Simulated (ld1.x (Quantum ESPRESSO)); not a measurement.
# Pseudopotential generation for praseodymium: PAW, PBE

Task: generate the file, and judge it by its errors in other configurations, its logarithmic derivatives, its ghosts and its cutoff.

Program: ld1.x (Quantum ESPRESSO) 7.5. Reference atom: PBE, scalar-relativistic, spherical and spin-unpolarised. All values are calculated.

### Step 1. Starting point

Typed settings, in words:

```
element                 : praseodymium (Pr, Z = 59)
type                    : PAW
frozen core             : [Kr] 4d10
valence charge          : 13
reference configuration : 4f3 5s2 5p6 5d0 6s2 6p0
partial waves           : 5s (bound): rcut 2.45, rcutus 2.80 bohr; 6s (bound): rcut 2.45, rcutus 2.80 bohr; 5p (bound): rcut 2.70, rcutus 3.75 bohr; 6p (bound, empty): rcut 2.70, rcutus 3.75 bohr; 5d (bound, empty): rcut 3.40, rcutus 3.70 bohr; 5d channel at 4.9 Ry: rcut 3.40, rcutus 3.70 bohr; 4f (bound): rcut 1.45, rcutus 1.70 bohr; 4f channel at 0.9 Ry: rcut 1.45, rcutus 1.70 bohr
local potential         : all-electron potential smoothed inside 2.40 bohr (lloc = -1)
core correction         : Bessel-smoothed model core, default radius (core density twice the valence density)
augmentation charge     : PSQ, inside the norm-conserving radii
```

### Step 2. Generating the potential

Contents of Pr.in:

```
 &input
   title='Pr', zed=59., rel=1, dft='PBE', iswitch=3,
   config='[Xe] 4f3 5d0 6s2 6p0',
   nld=4, rlderiv=4.05, eminld=-5.0, emaxld=5.0, deld=0.02
 /
 &inputp
   pseudotype=3, lpaw=.true., tm=.true., lloc=-1, rcloc=2.40,
   nlcc=.true., new_core_ps=.true.,
   which_augfun='PSQ', rmatch_augfun_nc=.true.,
   file_pseudopw='Pr.UPF', file_wfcaegen='ae.wfc', file_wfcncgen='nc.wfc', file_beta='beta', file_chi='chi', file_wfcusgen='us.wfc'
 /
8
5S  1  0   2.00   0.00  2.45  2.80  0.0
6S  2  0   2.00   0.00  2.45  2.80  0.0
5P  2  1   6.00   0.00  2.70  3.75  0.0
6P  3  1   0.00   0.00  2.70  3.75  0.0
5D  3  2   0.00   0.00  3.40  3.70  0.0
5D  3  2   0.00   4.90  3.40  3.70  0.0
4F  4  3   3.00   0.00  1.45  1.70  0.0
4F  4  3   0.00   0.90  1.45  1.70  0.0
 &test
   configts(1)='4f3 5s2 5p6 5d0 6s2 6p0'
 /
```

On the command line:

```bash
$ ld1.x < Pr.in > Pr.out
```

Output in Pr.out (without the banner and most projector matrices):

```text
     Program LD1 v.7.5
     --------------------------- All-electron run ----------------------------

     Pr
     scalar relativistic calculation

     atomic number is 59.00
     dft =PBE   lsd =0 sic =0 latt =0  beta=0.20 tr2=1.0E-14
     Exchange-correlation= PBE
                           (   1   4   3   4   0   0   0)
     mesh =1255 r(mesh) =  99.23220 a.u. xmin = -7.00 dx = 0.01250
     1 Ry =  13.60569312 eV, c = 137.03599908

     n l     nl                  e(Ry)          e(Ha)          e(eV)
     1 0     1S 1( 2.00)     -3073.5350     -1536.7675    -41817.5742
     2 0     2S 1( 2.00)      -494.4535      -247.2267     -6727.3822
     2 1     2P 1( 6.00)      -442.4011      -221.2006     -6019.1736
     3 0     3S 1( 2.00)      -106.6744       -53.3372     -1451.3792
     3 1     3P 1( 6.00)       -90.1906       -45.0953     -1227.1060
     4 0     4S 1( 2.00)       -21.2035       -10.6018      -288.4886
     4 1     4P 1( 6.00)       -15.8194        -7.9097      -215.2338
     3 2     3D 1(10.00)       -67.0594       -33.5297      -912.3895
     5 0     5S 1( 2.00)        -2.8684        -1.4342       -39.0260
     5 1     5P 1( 6.00)        -1.5782        -0.7891       -21.4720
     4 2     4D 1(10.00)        -8.1219        -4.0610      -110.5042
     4 3     4F 1( 3.00)        -0.0919        -0.0459        -1.2501
     5 2     5D 1( 0.00)        -0.1487        -0.0743        -2.0230
     6 0     6S 1( 2.00)        -0.2544        -0.1272        -3.4616
     6 1     6P 1( 0.00)        -0.0915        -0.0457        -1.2446

     final scf error:  9.3E-15 reached in  35 iterations

     Etot =  -18474.668431 Ry,   -9237.334216 Ha, -251360.669226 eV

     Ekin =   19622.613744 Ry,    9811.306872 Ha,  266979.260866 eV
     Encl =  -44822.601616 Ry,  -22411.300808 Ha, -609842.562557 eV
     Eh   =    7156.830563 Ry,    3578.415282 Ha,   97373.640376 eV
     Exc  =    -431.511122 Ry,    -215.755561 Ha,   -5871.007909 eV

     normalization and overlap integrals

     s(1S/1S) =  1.000000  <r> =   0.0241  <r2> =    0.0008  r(max) =   0.0153
     s(2S/2S) =  1.000000  <r> =   0.1031  <r2> =    0.0125  r(max) =   0.0872
     s(2P/2P) =  1.000000  <r> =   0.0905  <r2> =    0.0100  r(max) =   0.0705
     s(3S/3S) =  1.000000  <r> =   0.2723  <r2> =    0.0847  r(max) =   0.2491
     s(3P/3P) =  1.000000  <r> =   0.2704  <r2> =    0.0848  r(max) =   0.2429
     s(4S/4S) =  1.000000  <r> =   0.6225  <r2> =    0.4371  r(max) =   0.5755
     s(4P/4P) =  1.000000  <r> =   0.6594  <r2> =    0.4944  r(max) =   0.6050
     s(3D/3D) =  1.000000  <r> =   0.2475  <r2> =    0.0722  r(max) =   0.2014
     s(5S/5S) =  1.000000  <r> =   1.5077  <r2> =    2.5567  r(max) =   1.3464
     s(5P/5P) =  1.000000  <r> =   1.7670  <r2> =    3.5489  r(max) =   1.5257
     s(4D/4D) =  1.000000  <r> =   0.7272  <r2> =    0.6138  r(max) =   0.6360
     s(4F/4F) =  1.000001  <r> =   1.2101  <r2> =    2.1622  r(max) =   0.6942
     s(5D/5D) =  1.000000  <r> =   3.3279  <r2> =   13.7383  r(max) =   2.2761
     s(6S/6S) =  1.000000  <r> =   4.4989  <r2> =   22.9516  r(max) =   3.8476
     s(6P/6P) =  1.000000  <r> =   6.1811  <r2> =   43.8095  r(max) =   5.1293

     ------------------------ End of All-electron run ------------------------

     --------------------- Generating PAW atomic setup --------------------

      Generating local potential from pseudized AE potential:
      Matching radius rcloc =   2.4000

      Local pseudo, rcloc= 2.393 Estimated cut-off energy=     4.38 Ry

      Computing core charge for nlcc:

       r > 1.04 : true rho core
      Core charge pseudized with two Bessel functions
      Integrated core pseudo-charge :  22.87
      Wfc-us  5S rcutus= 2.780  Estimated cut-off energy=     7.40 Ry
      Wfc-us  6S rcutus= 2.780  Estimated cut-off energy=    15.07 Ry
      Wfc-us  5P rcutus= 3.753  Estimated cut-off energy=     6.37 Ry
      Wfc-us  6P rcutus= 3.753  Estimated cut-off energy=    11.93 Ry
      Wfc-us  5D rcutus= 3.660  Estimated cut-off energy=     8.56 Ry
      Wfc-us  5D rcutus= 3.660  Estimated cut-off energy=    15.16 Ry
      Wfc-us  4F rcutus= 1.686  Estimated cut-off energy=    55.58 Ry
      Wfc-us  4F rcutus= 1.686  Estimated cut-off energy=    84.00 Ry

     Required augmentation: PSQ   radius:    3.750000

     Q pseudized with Bessel functions
     Expected ecutrho=     281.4591 due to l1=  3   l2=  3

     Estimated PAW energy = -507.901503 Ryd

     The PAW screened D coefficients
     2.20265     2.53975     0.00000     0.00000     0.00000     0.00000
     0.00000     0.00000
     2.53975     1.68823     0.00000     0.00000     0.00000     0.00000
     0.00000     0.00000
     0.00000     0.00000    -1.08365     0.66095     0.00000     0.00000
     0.00000     0.00000
     0.00000     0.00000     0.66095     0.93684     0.00000     0.00000
     0.00000     0.00000
     0.00000     0.00000     0.00000     0.00000    -0.03979     0.07914
     0.00000     0.00000
     0.00000     0.00000     0.00000     0.00000     0.07914     0.62664
     0.00000     0.00000
     0.00000     0.00000     0.00000     0.00000     0.00000     0.00000
    -1.95929    -1.16058
     0.00000     0.00000     0.00000     0.00000     0.00000     0.00000
    -1.16058    -0.89397

     The PAW descreened D coefficients (US)
     1.38474    -0.45614     0.00000     0.00000     0.00000     0.00000
     0.00000     0.00000
    -0.45614    -0.79947     0.00000     0.00000     0.00000     0.00000
     0.00000     0.00000
     0.00000     0.00000     2.39042     0.26975     0.00000     0.00000
     0.00000     0.00000
     0.00000     0.00000     0.26975   -16.64433     0.00000     0.00000
     0.00000     0.00000
     0.00000     0.00000     0.00000     0.00000     1.03378     0.84352
     0.00000     0.00000
     0.00000     0.00000     0.00000     0.00000     0.84352     1.06225
     0.00000     0.00000
     0.00000     0.00000     0.00000     0.00000     0.00000     0.00000
     2.53114     1.58035
     0.00000     0.00000     0.00000     0.00000     0.00000     0.00000
     1.58035     0.73734

     ------------------- End of pseudopotential generation -------------------

     [... the all-electron block is printed once more ...]


     Computing logarithmic derivative in   4.07036
     Computing logarithmic derivative in   4.07036
     Computing the partial wave expansion
     R is outside the sphere for l=    0 j= 0.00
     R is outside the sphere for l=    0 j= 0.00
     R is outside the sphere for l=    1 j= 0.00
     R is outside the sphere for l=    1 j= 0.00
     R is outside the sphere for l=    2 j= 0.00
     R is outside the sphere for l=    2 j= 0.00
     R is outside the sphere for l=    3 j= 0.00
     R is outside the sphere for l=    3 j= 0.00

     ---------------------- Testing the pseudopotential ----------------------

     Pr
     scalar relativistic calculation

     atomic number is 59.00   valence charge is 13.00
     dft = SLA  PW   PBX  PBC   lsd =0 sic =0 latt =0  beta=0.20 tr2=1.0E-14
     mesh =1255 r(mesh) =  99.23220 xmin = -7.00 dx = 0.01250

     n l     nl             e AE (Ry)        e PS (Ry)    De AE-PS (Ry)
     4 3     4F   1( 3.00)       -0.09188       -0.09204        0.00016
     1 0     5S   1( 2.00)       -2.86836       -2.86849        0.00013
     2 1     5P   1( 6.00)       -1.57816       -1.57828        0.00012
     3 2     5D   1( 0.00)       -0.14869       -0.14876        0.00007
     2 0     6S   1( 2.00)       -0.25442       -0.25447        0.00005
     3 1     6P   1( 0.00)       -0.09148       -0.09155        0.00008

     eps = 8.6E-15  iter =  9

     Etot =  -18474.668431 Ry,   -9237.334216 Ha, -251360.669226 eV
     Etotps =  -507.901510 Ry,    -253.950755 Ha,   -6910.352078 eV

     Ekin =     180.956872 Ry,      90.478436 Ha,    2462.043666 eV
     Encl =    -339.243597 Ry,    -169.621799 Ha,   -4615.644279 eV
     Ehrt =      81.896075 Ry,      40.948037 Ha,    1114.252864 eV
     Ecxc =    -431.510859 Ry,    -215.755430 Ha,   -5871.004330 eV
     (Ecc =     -68.669792 Ry,     -34.334896 Ha,    -934.300119 eV)

     ---------------------- End of pseudopotential test ----------------------
```

Wall time 2.5 s (1 thread of Neoverse-V2, shared host). (Generation and the later configuration tests together.)

All-electron and pseudo partial waves u(r) = r·R(r), from the program's wave files:

| r (bohr) | 6s AE | 6s PS | 4f AE | 4f PS |
| --- | --- | --- | --- | --- |
| 0.188 | 0.1010 | 0.2348 | 0.2102 | 0.0024 |
| 0.375 | -0.0902 | 0.4371 | 0.6546 | 0.0328 |
| 0.562 | -0.1299 | 0.5829 | 0.8862 | 0.1327 |
| 0.750 | 0.0304 | 0.6566 | 0.9164 | 0.3072 |
| 0.938 | 0.1796 | 0.6539 | 0.8527 | 0.4981 |
| 1.125 | 0.2439 | 0.5834 | 0.7612 | 0.6225 |
| 1.312 | 0.2300 | 0.4626 | 0.6686 | 0.6410 |
| 1.500 | 0.1633 | 0.3121 | 0.5828 | 0.5822 |
| 1.688 | 0.0689 | 0.1544 | 0.5064 | 0.5064 |
| 1.875 | -0.0340 | 0.0075 | 0.4403 | 0.4403 |
| 2.062 | -0.1343 | -0.1191 | 0.3833 | 0.3833 |
| 2.250 | -0.2257 | -0.2227 | 0.3343 | 0.3343 |
| 2.438 | -0.3045 | -0.3048 | 0.2927 | 0.2927 |
| 2.625 | -0.3698 | -0.3699 | 0.2575 | 0.2575 |
| 2.812 | -0.4223 | -0.4223 | 0.2276 | 0.2276 |
| 3.000 | -0.4631 | -0.4631 | 0.2020 | 0.2020 |
| 3.188 | -0.4935 | -0.4935 | 0.1802 | 0.1802 |
| 3.375 | -0.5145 | -0.5145 | 0.1617 | 0.1617 |
| 3.562 | -0.5278 | -0.5278 | 0.1457 | 0.1457 |
| 3.750 | -0.5343 | -0.5343 | 0.1318 | 0.1318 |
| 3.938 | -0.5348 | -0.5348 | 0.1196 | 0.1196 |
| 4.125 | -0.5302 | -0.5302 | 0.1089 | 0.1089 |
| 4.312 | -0.5214 | -0.5214 | 0.0995 | 0.0995 |
| 4.500 | -0.5089 | -0.5089 | 0.0910 | 0.0910 |
| 4.688 | -0.4936 | -0.4936 | 0.0833 | 0.0833 |
| 4.875 | -0.4761 | -0.4761 | 0.0764 | 0.0764 |

[end of part 1 of 2]
